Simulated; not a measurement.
**UB3LYP/aug-cc-pVDZ run of CHFNSi (SMILES N#C[SiH]F)**

Aim: the vertical doublet–quartet gap of CHFNSi at UB3LYP/aug-cc-pVDZ, from 2 runs. 

The calculation is run with an electronic-structure code.

75 further runs of the same task are left out: 75 set aside as unsound or not needed. Runs told in other sessions of the task aren't counted.

## 1. The system as given

CHFNSi: 5 atoms, total charge 0, spin state doublet. SMILES: `N#C[SiH]F`. Geometry: relaxed at PBE0-D4/def2-TZVP.

Bond lengths: N1–C2 1.154 Å, C2–Si3 1.837 Å, Si3–F4 1.591 Å, Si3–H5 1.482 Å. Angles: N1–C2–Si3 173.9°, C2–Si3–F4 108.1°, C2–Si3–H5 109.3°, F4–Si3–H5 109.8°.

## 2. The energy at UB3LYP/aug-cc-pVDZ

Contents of in.yaml:

```yaml
crystal:
  periodic: [false, false, false]
  atoms:
    - {symbol: "N", position_ang: [1.347400, -1.164000, 1.391300]}
    - {symbol: C, position_ang: [0.713800, -0.590000, 0.616200]}
    - {symbol: Si, position_ang: [-0.146100, 0.297600, -0.743500]}
    - {symbol: F, position_ang: [-1.590300, -0.347100, -0.917700]}
    - {symbol: H, position_ang: [-0.274900, 1.730000, -0.387600]}
basis:
  gaussian: {orbitals: aug-cc-pVDZ}
magnetization: {spin_polarized: true, initial_magnetization: 1}
hamiltonian: {xc: {name: B3LYP}}
accuracy: high
output: {orbitals: {seedname: orbitals}}
```

Run with:

```
$ dft run in.yaml --threads 1 --pin off --max-ram 2610MiB --events-out events.jsonl --progress --plain --runs-dir runs
```

The log of the run:

```text
Warning: RAYON_NUM_THREADS=1 ignored (pool sized by the plan → 1); use --threads N
Functional definition: B3LYP
  name "B3LYP"
  parameter a0 = 0.2
  parameter ax = 0.72
  parameter ac = 0.81
  exchange = (1 - a0 - ax)*slater_x + ax*b88_x + a0*exact_x
  correlation = (1 - ac)*vwn_rpa_c + ac*lyp_c
2034 factors; integrals over basis functions are off by at most 3.1e-9 eV
mean field evaluation 1: about -13129.8505 eV, gradient 4.1e1 eV
mean field evaluation 2: about -13076.3639 eV, gradient 9.7e1 eV
mean field evaluation 4: about -13137.7433 eV, gradient 1.0e1 eV
mean field evaluation 8: about -13138.2564 eV, gradient 2.7e-1 eV
mean field evaluation 16: about -13138.2567 eV, gradient 2.5e-4 eV
mean field -13138.25669544 eV, -482.8220281270 hartree, gradient 4.0e-8 eV, S^2 0.752611; 0 other end points of the search recorded, 0 dependent functions left out
reference -13138.25673817 eV, -482.8220296976 hartree; 19, 18 occupied and 86, 87 virtual orbitals, 2034 factors
Total energy: -13138.25673817 eV, -482.8220296976 hartree
```

Wall time 17 s (1 thread of Arm Neoverse V1, shared host); peak memory 0.45 GiB.

## 3. The quartet at the same level

Contents of input.yaml:

```yaml
basis:
  gaussian: {orbitals: aug-cc-pVDZ}
crystal:
  periodic: [false, false, false]
  atoms:
    - {symbol: N, position_ang: [1.347400, -1.164000, 1.391300]}
    - {symbol: C, position_ang: [0.713800, -0.590000, 0.616200]}
    - {symbol: Si, position_ang: [-0.146100, 0.297600, -0.743500]}
    - {symbol: F, position_ang: [-1.590300, -0.347100, -0.917700]}
    - {symbol: H, position_ang: [-0.274900, 1.730000, -0.387600]}
magnetization: {spin_polarized: true, initial_magnetization: 3}
hamiltonian: {xc: {name: B3LYP}}
accuracy: high
output: {orbitals: {seedname: orbitals}}
```

Run with:

```
$ dft run input.yaml --threads 1 --pin off --max-ram 2610MiB --events-out events.jsonl --progress --plain --runs-dir runs
```

The log of the run, shortened:

```text
Warning: RAYON_NUM_THREADS=1 ignored (pool sized by the plan → 1); use --threads N
[... 7 set-up lines as earlier in the session ...]
2034 factors; integrals over basis functions are off by at most 3.1e-9 eV
mean field evaluation 1: about -13113.6915 eV, gradient 5.4e1 eV
mean field evaluation 2: about -12857.6777 eV, gradient 1.4e2 eV
mean field evaluation 4: about -13122.7570 eV, gradient 4.4e1 eV
mean field evaluation 8: about -13132.0186 eV, gradient 1.5e0 eV
mean field evaluation 16: about -13132.3413 eV, gradient 3.3e-1 eV
mean field evaluation 32: about -13132.3686 eV, gradient 4.8e-3 eV
mean field evaluation 64: about -13132.3634 eV, gradient 4.5e-1 eV
mean field -13132.36857782 eV, -482.6056437956 hartree, gradient 7.1e-8 eV, S^2 3.756685; 4 other end points of the search recorded, 0 dependent functions left out
reference -13132.36861754 eV, -482.6056452554 hartree; 20, 17 occupied and 85, 88 virtual orbitals, 2034 factors
Total energy: -13132.36861754 eV, -482.6056452554 hartree
```

Run time: 43 s. Hardware: 1 thread of Arm Neoverse V1, shared host; peak memory 0.45 GiB.

## 4. Results

At UB3LYP/aug-cc-pVDZ:

```
                                        quantity          value
                           doublet: total energy  -482.82203 Eh
     doublet: HOMO energy (highest over α and β)       -7.22 eV
      doublet: LUMO energy (lowest over α and β)       -4.08 eV
                                   doublet: ⟨S²⟩          0.753
                           quartet: total energy  -482.60565 Eh
     quartet: HOMO energy (highest over α and β)       -4.55 eV
                                   quartet: ⟨S²⟩          3.757
vertical energy of the quartet above the doublet       5.888 eV
```

In words: At this shape the quartet lies 5.89 eV (568 kJ/mol) above the doublet.
